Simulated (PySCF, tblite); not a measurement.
**C₄H₆Cl₂Ge: geometry, infrared bands and NMR shifts**

What infrared bands and NMR shifts should C₄H₆Cl₂Ge (`Cl/C=[C]1/[GeH2][CH2][C@@H]1Cl`) show?

Programs: tblite 0.8.0 and PySCF 2.14.0, with density-fitted response routines of our own. Each step states its level of theory. These are calculated values for one molecule in the gas phase, unless marked as measured. Atoms count from 0, in the outputs and in this text.

**1. Starting geometry**

13 atoms, charge 0, multiplicity 1; geometry from: force field or distance geometry start.

Bonds of the start (Å): Cl0–C1 1.78, C1–C2 1.32, C2–Ge3 1.95, Ge3–C4 1.95, C4–C5 1.53, C5–Cl6 1.75, C5–C2 1.50, C1–H7 1.07, Ge3–H8 1.52, Ge3–H9 1.53, C4–H10 1.11, C4–H11 1.08, C5–H12 1.12.

**2. Geometry optimisation with GFN2-xTB**

What the job is given:

```
{"job": {"kind": "relax", "xc": "GFN2-xTB", "basis": "xTB"}, "charge": 0, "multiplicity": 1}
Cl     3.089200     0.174600    -1.019700
C      1.616300     1.050200    -0.528700
C      0.485400     0.390100    -0.329100
Ge    -1.334900     0.862900     0.184100
C     -0.619900    -0.778200     0.964700
C     -0.028300    -1.014800    -0.427000
Cl     1.170300    -2.278600    -0.572700
H      1.651200     2.109300    -0.357300
H     -2.387500     0.631000    -0.882500
H     -1.467700     2.065800     1.124200
H     -1.411700    -1.514400     1.227700
H      0.078700    -0.686500     1.787400
H     -0.845500    -1.010900    -1.188900
```

Run with:

```
$ OMP_NUM_THREADS=1 python probes_run.py task.json out
```

The driver reads the jobs from task.json and runs them one after another.

Log:

```text
step      E/eV     max force
  0    -613.46075    3.590
  1    -613.79152    2.198
  2    -614.02406    1.907
  3    -614.17249    0.858
  4    -614.23541    0.554
  5    -614.27673    0.616
  6    -614.31108    0.564
  7    -614.34520    0.558
  8    -614.36812    0.336
  9    -614.38147    0.310
 10    -614.39066    0.253
 11    -614.40206    0.322
 12    -614.41743    0.360
 13    -614.43439    0.312
 14    -614.44810    0.249
 15    -614.45625    0.258
 16    -614.46191    0.262
 17    -614.47052    0.251
 18    -614.48377    0.402
 19    -614.50039    0.447
 20    -614.51431    0.337
 21    -614.52439    0.300
 22    -614.53371    0.242
 23    -614.54254    0.265
 24    -614.55223    0.283
 25    -614.56255    0.254
 26    -614.57210    0.245
 27    -614.58034    0.259
 28    -614.58792    0.235
 29    -614.59452    0.167
 30    -614.59868    0.141
 31    -614.60124    0.130
 32    -614.60400    0.158
 33    -614.60757    0.215
 34    -614.61105    0.208
 35    -614.61309    0.309
 36    -614.61680    0.164
 37    -614.61998    0.118
 38    -614.62355    0.125
 39    -614.62857    0.200
 40    -614.63356    0.193
 41    -614.63732    0.167
 42    -614.64004    0.130
 43    -614.64233    0.140
 44    -614.64481    0.171
 45    -614.64745    0.146
 46    -614.64989    0.126
 47    -614.65203    0.100
 48    -614.65402    0.115
 49    -614.65561    0.101
 50    -614.65789    0.113
 51    -614.65992    0.114
 52    -614.66182    0.100
 53    -614.66370    0.125
 54    -614.66585    0.143
 55    -614.66803    0.138
 56    -614.66989    0.120
 57    -614.67115    0.100
 58    -614.67192    0.105
 59    -614.67291    0.081
 60    -614.67388    0.081
 61    -614.67480    0.062
 62    -614.67514    0.050
 63    -614.67583    0.060
 64    -614.67659    0.087
 65    -614.67785    0.106
 66    -614.67926    0.100
 67    -614.68019    0.152
 68    -614.68133    0.114
 69    -614.68234    0.104
 70    -614.68436    0.121
 71    -614.68601    0.119
 72    -614.68806    0.183
 73    -614.69115    0.127
 74    -614.69414    0.214
 75    -614.69894    0.175
 76    -614.70190    0.368
 77    -614.70933    0.235
 78    -614.71598    0.148
 79    -614.71837    0.306
 80    -614.72184    0.305
 81    -614.72546    0.162
 82    -614.72766    0.108
 83    -614.72969    0.191
 84    -614.73139    0.183
 85    -614.73259    0.101
 86    -614.73470    0.081
 87    -614.73605    0.094
 88    -614.73738    0.078
 89    -614.73828    0.061
 90    -614.73886    0.077
 91    -614.73931    0.060
 92    -614.73962    0.047
 93    -614.73986    0.034
 94    -614.74002    0.032
 95    -614.74026    0.031
 96    -614.74043    0.034
 97    -614.74058    0.048
 98    -614.74074    0.062
 99    -614.74096    0.071
100    -614.74115    0.055
101    -614.74127    0.031
102    -614.74133    0.024
103    -614.74137    0.018
104    -614.74140    0.014
105    -614.74143    0.013
106    -614.74145    0.010
```

The steps of the relaxation: (not every step is listed)

```tsv
step	energy from step 0 (eV)	largest force (eV/Å)
0	0.0000	3.5904
1	-0.3308	2.1978
2	-0.5633	1.9073
3	-0.7117	0.8582
4	-0.7747	0.5536
5	-0.8160	0.6157
6	-0.8503	0.5637
7	-0.8845	0.5581
8	-0.9074	0.3362
17	-1.0098	0.2508
26	-1.1114	0.2446
35	-1.1523	0.3088
44	-1.1841	0.1710
53	-1.2029	0.1245
62	-1.2144	0.0505
71	-1.2253	0.1190
80	-1.2611	0.3052
89	-1.2775	0.0615
98	-1.2800	0.0619
101	-1.2805	0.0313
102	-1.2806	0.0244
103	-1.2806	0.0177
104	-1.2807	0.0145
105	-1.2807	0.0126
106	-1.2807	0.0096
```

Distances of close pairs at the start and the end, largest changes first:

```tsv
bond	before (Å)	after (Å)	change (Å)
Ge3–C5	2.368	2.492	+0.124
Cl0–C1	1.782	1.729	-0.054
Ge3–C4	1.953	1.997	+0.044
C5–Cl6	1.748	1.788	+0.040
Ge3–H9	1.532	1.501	-0.031
C5–H12	1.117	1.090	-0.028
C4–H10	1.113	1.090	-0.023
C2–Ge3	1.949	1.966	+0.017
```

The next job starts from the end point, and lists it.

**3. Harmonic vibrations with GFN2-xTB**

What the job is given:

```
{"job": {"kind": "ir", "xc": "GFN2-xTB", "basis": "xTB"}, "charge": 0, "multiplicity": 1}
Cl     2.513822     0.088376    -2.096919
C      1.310178     0.997220    -1.252402
C      0.492848     0.465671    -0.365847
Ge    -1.092322     0.946338     0.693938
C     -1.089059    -1.035823     0.449257
C      0.394308    -0.959422     0.086491
Cl     1.327996    -1.038329     1.609699
H      1.294631     2.042455    -1.519469
H     -2.150572     1.796571     0.035309
H     -0.811552     1.473567     2.071507
H     -1.674316    -1.337481    -0.419641
H     -1.307181    -1.712424     1.271127
H      0.786831    -1.726233    -0.580778
```

Log:

```text
mode    cm-1     km/mol
  1      51.7      0.53
  2      99.0      0.92
  3     129.5      0.95
  4     208.6      1.89
  5     252.5      6.71
  6     312.7      1.92
  7     387.5     17.07
  8     432.6      4.60
  9     464.7     23.37
 10     533.8     48.04
 11     555.6    136.00
 12     639.7     41.89
 13     661.1     28.58
 14     713.7      2.72
 15     754.3     17.14
 16     771.3     39.38
 17     801.3    213.90
 18     812.7     55.58
 19     983.4      2.57
 20    1023.7      1.59
 21    1078.4      4.59
 22    1153.8      2.68
 23    1174.4     20.07
 24    1198.3     20.48
 25    1228.4     29.09
 26    1430.3     10.73
 27    1679.5     84.49
 28    1918.0    264.98
 29    2005.7    415.97
 30    2964.2     19.91
 31    2975.0     27.56
 32    3012.1     15.76
 33    3067.8      5.07
```

Which atoms move in the most intense modes:

```tsv
cm⁻¹	km/mol	atoms
534	48.0	H8 45 %, C2 27 %, Cl6 11 %
556	136.0	H9 60 %, H8 21 %
640	41.9	C4 41 %, C2 16 %, C5 11 %
801	213.9	H9 41 %, H8 41 %
813	55.6	H7 46 %
1680	84.5	C2 58 %, C1 39 %
1918	265.0	H8 76 %, H9 23 %
2006	416.0	H9 76 %, H8 23 %
```

**4. NMR shieldings: PBE0/pcSseg-1**

Same as in step 3 but for these lines:

```diff
@@ -1,2 +1,2 @@
-{"job": {"kind": "ir", "xc": "GFN2-xTB", "basis": "xTB"}, "charge": 0, "multiplicity": 1}
+{"job": {"kind": "nmr", "xc": "PBE0", "basis": "pcSseg-1"}, "charge": 0, "multiplicity": 1}
 Cl     2.513822     0.088376    -2.096919
```

With the program's defaults for keys left out, this is: GIAO PBE0/pcSseg-1 NMR shielding, non-relativistic, gas phase.

Log:

```text
coarse grid: 55600 points
cycle   1  E = -3152.2809901274  dE =  2.920e-01  |g| = 9.127e-01  |ddm| = 3.662e+00
cycle   2  E = -3152.2479704669  dE =  3.302e-02  |g| = 9.608e-01  |ddm| = 1.124e+00
cycle   3  E = -3152.3527876631  dE = -1.048e-01  |g| = 1.269e-01  |ddm| = 6.940e-01
cycle   4  E = -3152.3547657170  dE = -1.978e-03  |g| = 8.531e-02  |ddm| = 1.731e-01
cycle   5  E = -3152.3565050890  dE = -1.739e-03  |g| = 7.898e-03  |ddm| = 8.063e-02
cycle   6  E = -3152.3565191066  dE = -1.402e-05  |g| = 2.807e-03  |ddm| = 1.127e-02
cycle   7  E = -3152.3565207960  dE = -1.689e-06  |g| = 7.676e-04  |ddm| = 3.388e-03
final grid: 113600 points
cycle   8  E = -3152.3565491957  dE =  1.960e-08  |g| = 9.232e-04  |ddm| = 2.488e-03
cycle   9  E = -3152.3565490407  dE =  1.551e-07  |g| = 1.212e-03  |ddm| = 2.037e-03
cycle  10  E = -3152.3565493951  dE = -3.544e-07  |g| = 7.872e-05  |ddm| = 1.222e-03
cycle  11  E = -3152.3565493966  dE = -1.478e-09  |g| = 1.810e-05  |ddm| = 1.087e-04
cycle  12  E = -3152.3565493966  dE = -6.912e-11  |g| = 3.332e-06  |ddm| = 2.070e-05
converged SCF energy = -3152.3565493966

GIAO shielding tensors (ppm)
atom      isotropic    diamagn.    paramagn.     s11        s22        s33       span
  0 Cl     720.360    1146.445    -426.085    466.310    778.733    916.038    449.728
  1 C       54.148     250.313    -196.165    -39.215     80.912    120.748    159.964
  2 C       32.734     260.827    -228.093    -61.459     34.213    125.447    186.906
  3 Ge    1448.098    2753.599   -1305.500   1361.306   1415.801   1567.187    205.881
  4 C      157.128     248.794     -91.666    132.641    156.490    182.254     49.613
  5 C      122.175     244.725    -122.550    111.449    119.688    135.387     23.938
  6 Cl     716.821    1147.070    -430.249    442.378    685.511   1022.574    580.196
  7 H       25.674      29.319      -3.645     20.065     28.157     28.799      8.734
  8 H       26.701      27.721      -1.020     20.566     21.183     38.354     17.788
  9 H       26.216      27.632      -1.416     19.565     22.474     36.609     17.044
 10 H       29.505      29.363       0.142     25.676     26.637     36.203     10.527
 11 H       29.879      29.401       0.478     25.279     27.538     36.821     11.542
 12 H       26.588      29.872      -3.284     23.869     24.543     31.352      7.483
```

It took 58 s on 1 thread of Arm Neoverse N1, shared host; peak memory 0.98 GiB.

The references, computed at this level on geometries of the same kind, shield at (ppm): 1H TMS 31.72, 13C TMS 186.9, 73Ge GeMe4 1331, 35Cl HCl 950. Their shielding less the atom's gives the shift. The references are single molecules in the gas phase.

```tsv
atoms	environment	σ (ppm)	δ (ppm)
C2	fully substituted alkene carbon	32.7	154.2
C1	alkene CH	54.1	132.8
C5	allylic sp3 CH bonded to Cl	122.2	64.7
C4	sp3 CH2 bonded to Ge	157.1	29.8
H7	hydrogen on an alkene CH	25.67	6.04
H9	hydrogen on a germanium bonded to 2 C, in a 4-membered ring	26.22	5.50
H12	hydrogen on an allylic sp3 CH bonded to Cl	26.59	5.13
H8	hydrogen on a germanium bonded to 2 C, in a 4-membered ring	26.70	5.02
H10	hydrogen on an sp3 CH2 bonded to Ge	29.51	2.21
H11	hydrogen on an sp3 CH2 bonded to Ge	29.88	1.84
Cl6	chlorine bonded to C	717	233
Cl0	chlorine bonded to C	720	229
Ge3	germanium bonded to 2 C, 2 H, in a 4-membered ring	1448	-117
```

Charges from the same density, by scheme (e):

```tsv
atoms	Mulliken	IAO	Hirshfeld	ESP fit
Cl0	-0.09	-0.03	-0.03	-0.05
C1	-0.07	-0.16	-0.04	-0.24
C2	-0.34	-0.25	-0.11	-0.06
Ge3	0.50	0.62	0.34	0.34
C4	-0.32	-0.50	-0.16	-0.33
C5	-0.23	-0.09	0.00	-0.07
Cl6	-0.08	-0.10	-0.05	-0.14
```

Mayer bond orders: Cl0–C1 1.07, C1–C2 1.87, C2–Ge3 0.81, Ge3–C4 0.94, C4–C5 0.95, C5–Cl6 0.98, C5–C2 0.93.

Ring of atoms C2, Ge3, C4, C5: NICS(0) -0.7, NICS(1) -2.5, NICS(1)zz 0.8 ppm (means of both faces).

**5. Outcome**

```
                                 quantity                                   value
strongest single infrared mode (GFN2-xTB)                   2006 cm⁻¹, 416 km/mol
             zero-point energy (GFN2-xTB)                           50.7 kcal/mol
   13C shifts against TMS (PBE0/pcSseg-1)            154.2, 132.8, 64.7, 29.8 ppm
    1H shifts against TMS (PBE0/pcSseg-1)  6.04, 5.50, 5.13, 5.02, 2.21, 1.84 ppm
  35Cl shifts against HCl (PBE0/pcSseg-1)                            233, 229 ppm
73Ge shifts against GeMe4 (PBE0/pcSseg-1)                                -117 ppm
```

No mode is imaginary among the 33: a minimum at this level. The strongest single mode, at 2006 cm⁻¹, moves mainly H9. Unscaled tight-binding wavenumbers are off by several per cent, some by more. Its intensities can rank the bands wrongly. The most deshielded hydrogen is H7 (hydrogen on an alkene CH), at 6.04 ppm: a vinylic proton, deshielded by the sp2 carbon and the C=C anisotropy. At PBE0/pcSseg-1: Shielding is most anisotropic at Cl6 (span 580 ppm, paramagnetic term -430 ppm). Spin-orbit coupling is left out, which matters for shieldings and couplings at and beside the heavy atoms.
